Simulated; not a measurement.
# AlFH4OSi: atomisation energy from a Python script

How much energy holds AlFH4OSi together? A script is to give an atomisation energy; the system is AlFH4OSi.

Computed with an electronic-structure code, driven from Python. Level of theory: PBE0/def2-SVPD.

## (1) The structure

Bond lengths: O1–Si2 1.669 Å, Si2–F3 1.657 Å, Si2–Al4 2.312 Å, O1–H5 1.042 Å, Si2–H6 1.474 Å, Al4–H7 1.607 Å, Al4–H8 1.620 Å. Angles: O1–Si2–F3 107.6°, O1–Si2–Al4 110.5°, O1–Si2–H6 110.0°, F3–Si2–Al4 107.7°, F3–Si2–H6 109.8°, Al4–Si2–H6 111.2°, Si2–O1–H5 105.3°, Si2–Al4–H7 121.3°, Si2–Al4–H8 119.6°, H7–Al4–H8 119.0°.

No structure file is read: the coordinates are typed or built in the script.

## (2) The script

File run_tae.py:

```python
# -*- coding: utf-8 -*-
'''Atomisation energy of AlFH4OSi at the given geometry.'''

from collections import Counter

import dft
from ase import Atoms


def energy_of(molecule, charge=0, unpaired=0):
    calc = (
        molecule.calculation()
        .basis(gaussian='def2-SVPD')
        .functional('pbe0')
    )
    if charge:
        calc = calc.charge(charge)
    if unpaired:
        calc = calc.spin('collinear', total=unpaired)
    report = calc.run(threads=1, backend='cpu').report
    if report['published_state_doubts']:
        print('  doubts:', report['published_state_doubts'])
    return report['free_energy_ev']

atoms = Atoms(['O', 'Si', 'F', 'Al', 'H', 'H', 'H', 'H'], positions=[
    [0.3889, 1.7894, -0.5819],
    [0.5817, 0.4839, 0.4397],
    [2.1939, 0.1039, 0.468],
    [-0.5584, -1.3552, -0.375],
    [-0.6171, 2.0496, -0.5092],
    [0.1264, 0.834, 1.7967],
    [-0.5523, -2.7571, 0.4109],
    [-1.4708, -1.2056, -1.705],
])
mol = dft.Crystal.molecule_from_ase(atoms)

# unpaired electrons of the ground-state atoms
unpaired = {'O': 2, 'Si': 2, 'F': 1, 'Al': 1, 'H': 1}
counts = Counter(site.symbol for site in mol.cartesian_sites)
atom_energy = {s: energy_of(dft.Crystal.molecule().atom(s, (0, 0, 0)), 0, unpaired[s]) for s in counts}
whole = energy_of(mol, 0, 0)
for s, e in atom_energy.items():
    print(f'{s:2s} x{counts[s]}  {e:14.5f} eV')
print(f'AlFH4OSi: {whole:.5f} eV')
split = sum(counts[s] * e for s, e in atom_energy.items()) - whole
print(f'atomisation energy (no zero-point term): {23.060548 * split:.1f} kcal/mol, {split / sum(counts.values()):.3f} eV an atom')
```

## (3) The input behind the calls

The engine receives this input (first run):

```yaml
crystal:
  periodic: [false, false, false]
  atoms:
    - { symbol: O, position_ang: [0.0, 0.0, 0.0] }
basis:
  gaussian:
    orbitals: def2-SVPD
hamiltonian:
  xc: pbe0
magnetization:
  spin_polarized: true
  initial_magnetization: 2.0
```

## (4) Running it

On the command line:

```console
$ python run_tae.py
```

The log of the run:

```text
O  x1     -2039.00188 eV
Si x1     -7868.24738 eV
F  x1     -2709.15403 eV
Al x1     -6589.65067 eV
H  x4       -13.61361 eV
AlFH4OSi: -19286.04155 eV
atomisation energy (no zero-point term): 588.8 kcal/mol, 3.192 eV an atom
```

Run time: 4.9 s. Hardware: 1 thread of Arm Neoverse V1, shared host; peak memory 0.29 GiB.

## (5) Inputs of later runs

The engine's inputs for some of the other runs:

Run 2, against run 1:

```diff
@@ -4 +4 @@
-    - { symbol: O, position_ang: [0.0, 0.0, 0.0] }
+    - { symbol: Si, position_ang: [0.0, 0.0, 0.0] }
```

Run 3, against run 1:

```diff
@@ -4 +4 @@
-    - { symbol: O, position_ang: [0.0, 0.0, 0.0] }
+    - { symbol: F, position_ang: [0.0, 0.0, 0.0] }
@@ -12 +12 @@
-  initial_magnetization: 2.0
+  initial_magnetization: 1.0
```

Run 4, against run 1:

```diff
@@ -4 +4 @@
-    - { symbol: O, position_ang: [0.0, 0.0, 0.0] }
+    - { symbol: Al, position_ang: [0.0, 0.0, 0.0] }
@@ -12 +12 @@
-  initial_magnetization: 2.0
+  initial_magnetization: 1.0
```

## (6) Run by run

From the records of these 6 runs:

| run | system | unpaired or total moment | energy (eV) | <S²> | SCF cycles | CPU time (s) |
| --- | --- | --- | --- | --- | --- | --- |
| 1 | O | 2 | -2039.0019 | 2.00 | 11 | 0.14 |
| 2 | Si | 2 | -7868.2474 | 2.01 | 11 | 0.23 |
| 3 | F | 1 | -2709.1540 | 0.75 | 11 | 0.13 |
| 4 | Al | 1 | -6589.6507 | 0.76 | 11 | 0.26 |
| 5 | H | 1 | -13.6136 | 0.75 | 7 | 0.05 |
| 6 | AlFH4OSi | not set | -19286.0415 | 0.00 | 14 | 3.5 |

Totals carry meaning only in balanced differences at one level of theory.

## (7) Summary of results

```
                         quantity           value
atomisation energy, no zero point  588.8 kcal/mol
                    runs compared               6
```

In words: Zero-point motion and spin-orbit terms of the atoms are left out, and both would lower it. 588.8 kcal/mol from the electronic energies, without the zero-point term. The geometry is a force-field or estimated start, not a minimum of this method, and the basis set is short of its limit. All parts are taken at fixed geometry, without zero-point energy.
